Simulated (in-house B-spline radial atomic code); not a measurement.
# Mt³⁺: a fraction of an electron removed from 6d, part 2 of 2

How does the B3LYP energy of Mt³⁺ change when part of an electron is removed from 6d?

Calculated with an in-house B-spline radial atomic code; non-relativistic B3LYP, spin-polarised. How does the B3LYP energy of Mt³⁺ change when part of an electron is removed from 6d? Earlier steps stand in the parts before.

### 7 0.5 electron removed from 6d

Settings, as recorded:

```ini
Z = 109
electrons = 105.5
configuration = [Rn] 5f14 6d4.5 7s1
hamiltonian = nr
method = b3lyp
spin_polarised = True
```

From the record:

```text
status: converged
iterations: 10
energy [hartree]: {"total": -38387.5565308, "kinetic": 38381.2336529, "nuclear": -90874.996471, "coulomb": 14680.9192236, "exact_exchange": -113.715482174, "xc": -460.997454176}
orbitals [hartree, bohr; first row names the columns]:
  - ["name", "occ", "eps", "<r>"]
  - ["1s up", 1.0, -5257.4516, 0.013857]
  - ["1s down", 1.0, -5257.4508, 0.013857]
  - ["2s up", 1.0, -946.67831, 0.057632]
  - ["2s down", 1.0, -946.66836, 0.057632]
  - ["2p up", 3.0, -920.96993, 0.048509]
  - ["2p down", 3.0, -920.96142, 0.048509]
  - ["3s up", 1.0, -254.23447, 0.14164]
  - ["3s down", 1.0, -254.22985, 0.14163]
  - ["3p up", 3.0, -241.17346, 0.13378]
  - ["3p down", 3.0, -241.16945, 0.13378]
  - ["3d up", 5.0, -216.80365, 0.11516]
  - ["3d down", 5.0, -216.79728, 0.11516]
  - ["4s up", 1.0, -71.792004, 0.29336]
  - ["4s down", 1.0, -71.785388, 0.29335]
  - ["4p up", 3.0, -65.387982, 0.29045]
  - ["4p down", 3.0, -65.381141, 0.29044]
  - ["4d up", 5.0, -53.369982, 0.28186]
  - ["4d down", 5.0, -53.36082, 0.28186]
  - ["5s up", 1.0, -18.249022, 0.57807]
  - ["5s down", 1.0, -18.232595, 0.57814]
  - ["5p up", 3.0, -15.47498, 0.59321]
  - ["5p down", 3.0, -15.458803, 0.5932]
  - ["4f up", 7.0, -36.451632, 0.26063]
  - ["4f down", 7.0, -36.444766, 0.26062]
  - ["5d up", 5.0, -10.4538, 0.63036]
  - ["5d down", 5.0, -10.435017, 0.63018]
  - ["6s up", 1.0, -4.0612769, 1.2318]
  - ["6s down", 1.0, -3.9408258, 1.2246]
  - ["6p up", 3.0, -3.1599803, 1.3364]
  - ["6p down", 3.0, -3.0197663, 1.3284]
  - ["5f up", 7.0, -4.100993, 0.73883]
  - ["5f down", 7.0, -4.0760297, 0.73491]
  - ["6d up", 4.5, -1.7365325, 1.6634]
  - ["7s up", 1.0, -1.230277, 2.7006]
sum_r [bohr^k]: {"-1": 833.7156, "1": 53.43955, "2": 56.9008}
energy_minus_base [hartree]: 0.814435037
```

Run time: 0.25 s. Hardware: 1 thread, shared host.

### 8 0.53 electron removed from 6d

Settings, as recorded:

```ini
Z = 109
electrons = 105.47
configuration = [Rn] 5f14 6d4.47 7s1
hamiltonian = nr
method = b3lyp
spin_polarised = True
```

From the record:

```text
status: converged
iterations: 10
energy [hartree]: {"total": -38387.5042393, "kinetic": 38381.1819506, "nuclear": -90873.2443815, "coulomb": 14679.2517778, "exact_exchange": -113.710649455, "xc": -460.982936695}
orbitals [hartree, bohr; first row names the columns]:
  - ["name", "occ", "eps", "<r>"]
  - ["1s up", 1.0, -5257.4677, 0.013857]
  - ["1s down", 1.0, -5257.4669, 0.013857]
  - ["2s up", 1.0, -946.69444, 0.057632]
  - ["2s down", 1.0, -946.68453, 0.057632]
  - ["2p up", 3.0, -920.98608, 0.048509]
  - ["2p down", 3.0, -920.97761, 0.048509]
  - ["3s up", 1.0, -254.25052, 0.14164]
  - ["3s down", 1.0, -254.24592, 0.14163]
  - ["3p up", 3.0, -241.18952, 0.13378]
  - ["3p down", 3.0, -241.18553, 0.13378]
  - ["3d up", 5.0, -216.81972, 0.11516]
  - ["3d down", 5.0, -216.81337, 0.11516]
  - ["4s up", 1.0, -71.807999, 0.29336]
  - ["4s down", 1.0, -71.801403, 0.29335]
  - ["4p up", 3.0, -65.403975, 0.29045]
  - ["4p down", 3.0, -65.397158, 0.29044]
  - ["4d up", 5.0, -53.385969, 0.28186]
  - ["4d down", 5.0, -53.376843, 0.28186]
  - ["5s up", 1.0, -18.264892, 0.57807]
  - ["5s down", 1.0, -18.24852, 0.57814]
  - ["5p up", 3.0, -15.490839, 0.5932]
  - ["5p down", 3.0, -15.474722, 0.5932]
  - ["4f up", 7.0, -36.467628, 0.26063]
  - ["4f down", 7.0, -36.460789, 0.26062]
  - ["5d up", 5.0, -10.469633, 0.63036]
  - ["5d down", 5.0, -10.450921, 0.63018]
  - ["6s up", 1.0, -4.0761328, 1.2316]
  - ["6s down", 1.0, -3.956205, 1.2244]
  - ["6p up", 3.0, -3.174446, 1.336]
  - ["6p down", 3.0, -3.0348859, 1.3281]
  - ["5f up", 7.0, -4.1167444, 0.73879]
  - ["5f down", 7.0, -4.0918785, 0.73488]
  - ["6d up", 4.47, -1.749571, 1.662]
  - ["7s up", 1.0, -1.2407631, 2.6963]
sum_r [bohr^k]: {"-1": 833.6995, "1": 53.37573, "2": 56.74528}
energy_minus_base [hartree]: 0.866726538
```

It took 0.25 s on 1 thread, shared host.

### 9 0.63 electron removed from 6d

Settings, as recorded:

```ini
Z = 109
electrons = 105.37
configuration = [Rn] 5f14 6d4.37 7s1
hamiltonian = nr
method = b3lyp
spin_polarised = True
```

From the record:

```text
status: converged
iterations: 10
energy [hartree]: {"total": -38387.327104, "kinetic": 38381.0067945, "nuclear": -90867.3802555, "coulomb": 14673.6753479, "exact_exchange": -113.694626442, "xc": -460.934364559}
orbitals [hartree, bohr; first row names the columns]:
  - ["name", "occ", "eps", "<r>"]
  - ["1s up", 1.0, -5257.5217, 0.013857]
  - ["1s down", 1.0, -5257.5208, 0.013857]
  - ["2s up", 1.0, -946.74845, 0.057632]
  - ["2s down", 1.0, -946.73867, 0.057632]
  - ["2p up", 3.0, -921.04012, 0.048509]
  - ["2p down", 3.0, -921.03176, 0.048509]
  - ["3s up", 1.0, -254.30425, 0.14164]
  - ["3s down", 1.0, -254.2997, 0.14163]
  - ["3p up", 3.0, -241.24326, 0.13378]
  - ["3p down", 3.0, -241.23932, 0.13378]
  - ["3d up", 5.0, -216.8735, 0.11516]
  - ["3d down", 5.0, -216.86725, 0.11516]
  - ["4s up", 1.0, -71.861526, 0.29336]
  - ["4s down", 1.0, -71.854995, 0.29335]
  - ["4p up", 3.0, -65.457493, 0.29045]
  - ["4p down", 3.0, -65.450758, 0.29044]
  - ["4d up", 5.0, -53.439465, 0.28186]
  - ["4d down", 5.0, -53.430462, 0.28186]
  - ["5s up", 1.0, -18.317992, 0.57807]
  - ["5s down", 1.0, -18.301807, 0.57814]
  - ["5p up", 3.0, -15.543903, 0.5932]
  - ["5p down", 3.0, -15.52799, 0.5932]
  - ["4f up", 7.0, -36.521158, 0.26063]
  - ["4f down", 7.0, -36.514409, 0.26062]
  - ["5d up", 5.0, -10.522605, 0.63035]
  - ["5d down", 5.0, -10.504137, 0.63017]
  - ["6s up", 1.0, -4.1258069, 1.2307]
  - ["6s down", 1.0, -4.0076428, 1.2237]
  - ["6p up", 3.0, -3.2228121, 1.3346]
  - ["6p down", 3.0, -3.0854518, 1.3268]
  - ["5f up", 7.0, -4.1694427, 0.73864]
  - ["5f down", 7.0, -4.1449061, 0.7348]
  - ["6d up", 4.37, -1.793171, 1.6574]
  - ["7s up", 1.0, -1.2758508, 2.6821]
sum_r [bohr^k]: {"-1": 833.6457, "1": 53.16396, "2": 56.23194}
energy_minus_base [hartree]: 1.04386186
```

It took 0.25 s on 1 thread, shared host.

### 10 0.83 electron removed from 6d

Settings, as recorded:

```ini
Z = 109
electrons = 105.17
configuration = [Rn] 5f14 6d4.17 7s1
hamiltonian = nr
method = b3lyp
spin_polarised = True
```

From the record:

```text
status: converged
iterations: 10
energy [hartree]: {"total": -38386.9597009, "kinetic": 38380.6434209, "nuclear": -90855.543226, "coulomb": 14662.4395038, "exact_exchange": -113.662990437, "xc": -460.836409119}
orbitals [hartree, bohr; first row names the columns]:
  - ["name", "occ", "eps", "<r>"]
  - ["1s up", 1.0, -5257.6306, 0.013857]
  - ["1s down", 1.0, -5257.6298, 0.013857]
  - ["2s up", 1.0, -946.85745, 0.057632]
  - ["2s down", 1.0, -946.84795, 0.057632]
  - ["2p up", 3.0, -921.14919, 0.048509]
  - ["2p down", 3.0, -921.14108, 0.048509]
  - ["3s up", 1.0, -254.41268, 0.14164]
  - ["3s down", 1.0, -254.40823, 0.14163]
  - ["3p up", 3.0, -241.35172, 0.13378]
  - ["3p down", 3.0, -241.34788, 0.13378]
  - ["3d up", 5.0, -216.98205, 0.11516]
  - ["3d down", 5.0, -216.97597, 0.11516]
  - ["4s up", 1.0, -71.969531, 0.29336]
  - ["4s down", 1.0, -71.963138, 0.29335]
  - ["4p up", 3.0, -65.565482, 0.29045]
  - ["4p down", 3.0, -65.558916, 0.29044]
  - ["4d up", 5.0, -53.547411, 0.28186]
  - ["4d down", 5.0, -53.538661, 0.28186]
  - ["5s up", 1.0, -18.425106, 0.57806]
  - ["5s down", 1.0, -18.409308, 0.57813]
  - ["5p up", 3.0, -15.650941, 0.59319]
  - ["5p down", 3.0, -15.63545, 0.59318]
  - ["4f up", 7.0, -36.629174, 0.26063]
  - ["4f down", 7.0, -36.62261, 0.26061]
  - ["5d up", 5.0, -10.629452, 0.63033]
  - ["5d down", 5.0, -10.611487, 0.63015]
  - ["6s up", 1.0, -4.2258559, 1.229]
  - ["6s down", 1.0, -4.111307, 1.2224]
  - ["6p up", 3.0, -3.3202111, 1.3318]
  - ["6p down", 3.0, -3.1873439, 1.3243]
  - ["5f up", 7.0, -4.2757206, 0.73833]
  - ["5f down", 7.0, -4.2518639, 0.73463]
  - ["6d up", 4.17, -1.8809989, 1.6483]
  - ["7s up", 1.0, -1.3466372, 2.6547]
sum_r [bohr^k]: {"-1": 833.5371, "1": 52.7447, "2": 55.22762}
energy_minus_base [hartree]: 1.41126501
```

It took 0.24 s on 1 thread, shared host.

### 11 1 electron removed from 6d

Settings, as recorded:

```ini
Z = 109
electrons = 105.0
configuration = [Rn] 5f14 6d4 7s1
hamiltonian = nr
method = b3lyp
spin_polarised = True
```

From the record:

```text
status: converged
iterations: 10
energy [hartree]: {"total": -38386.6335391, "kinetic": 38380.3207586, "nuclear": -90845.369427, "coulomb": 14652.8040066, "exact_exchange": -113.636548383, "xc": -460.752328878}
orbitals [hartree, bohr; first row names the columns]:
  - ["name", "occ", "eps", "<r>"]
  - ["1s up", 1.0, -5257.7243, 0.013857]
  - ["1s down", 1.0, -5257.7234, 0.013857]
  - ["2s up", 1.0, -946.95112, 0.057632]
  - ["2s down", 1.0, -946.94187, 0.057632]
  - ["2p up", 3.0, -921.24293, 0.048509]
  - ["2p down", 3.0, -921.23503, 0.048509]
  - ["3s up", 1.0, -254.50584, 0.14164]
  - ["3s down", 1.0, -254.50148, 0.14163]
  - ["3p up", 3.0, -241.44492, 0.13378]
  - ["3p down", 3.0, -241.44116, 0.13378]
  - ["3d up", 5.0, -217.07532, 0.11516]
  - ["3d down", 5.0, -217.0694, 0.11516]
  - ["4s up", 1.0, -72.062318, 0.29336]
  - ["4s down", 1.0, -72.056047, 0.29335]
  - ["4p up", 3.0, -65.658256, 0.29045]
  - ["4p down", 3.0, -65.651839, 0.29044]
  - ["4d up", 5.0, -53.640148, 0.28186]
  - ["4d down", 5.0, -53.631621, 0.28186]
  - ["5s up", 1.0, -18.517094, 0.57805]
  - ["5s down", 1.0, -18.501639, 0.57812]
  - ["5p up", 3.0, -15.742861, 0.59318]
  - ["5p down", 3.0, -15.727743, 0.59317]
  - ["4f up", 7.0, -36.721971, 0.26062]
  - ["4f down", 7.0, -36.715572, 0.26061]
  - ["5d up", 5.0, -10.721204, 0.63031]
  - ["5d down", 5.0, -10.703683, 0.63013]
  - ["6s up", 1.0, -4.3116147, 1.2276]
  - ["6s down", 1.0, -4.200231, 1.2212]
  - ["6p up", 3.0, -3.4036826, 1.3294]
  - ["6p down", 3.0, -3.2747327, 1.3222]
  - ["5f up", 7.0, -4.3669635, 0.73807]
  - ["5f down", 7.0, -4.343707, 0.73449]
  - ["6d up", 4.0, -1.9562958, 1.6408]
  - ["7s up", 1.0, -1.407434, 2.6324]
sum_r [bohr^k]: {"-1": 833.4438, "1": 52.39262, "2": 54.39618}
energy_minus_base [hartree]: 1.73742678
```

Run time: 0.24 s. Hardware: 1 thread, shared host.

### 12 The energy along the path

The summary covers parts 1 to 2.

| fraction | energy change (eV) | less the straight line (eV) | level 6d up (eV) | sum of <r²> (bohr²) |
| --- | --- | --- | --- | --- |
| 0 | 0.0000 | 0.0000 | -41.419 | 59.604 |
| 0.04 | 1.6660 | -0.2251 | -41.881 | 59.379 |
| 0.15 | 6.3428 | -0.7489 | -43.154 | 58.770 |
| 0.34 | 14.7522 | -1.3222 | -45.370 | 57.742 |
| 0.43 | 18.8831 | -1.4464 | -46.428 | 57.266 |
| 0.5 | 22.1619 | -1.4770 | -47.253 | 56.901 |
| 0.53 | 23.5848 | -1.4724 | -47.608 | 56.745 |
| 0.63 | 28.4049 | -1.3801 | -48.795 | 56.232 |
| 0.83 | 38.4025 | -0.8381 | -51.185 | 55.228 |
| 1 | 47.2778 | 0.0000 | -53.234 | 54.396 |

What this shows: From fraction 0 to 1 the energy changes by 47.278 eV. It sags under the straight line by up to 1.48 eV (at 0.5). Slater's transition state, the slope from the orbital energy at fraction 0.5 (Janak's theorem), gives 47.253 eV for the whole step. Here exact exchange is taken at spherical fractional occupations, which leaves self-interaction in open p, d and f shells; that spoils the energies somewhat, at whole numbers too.
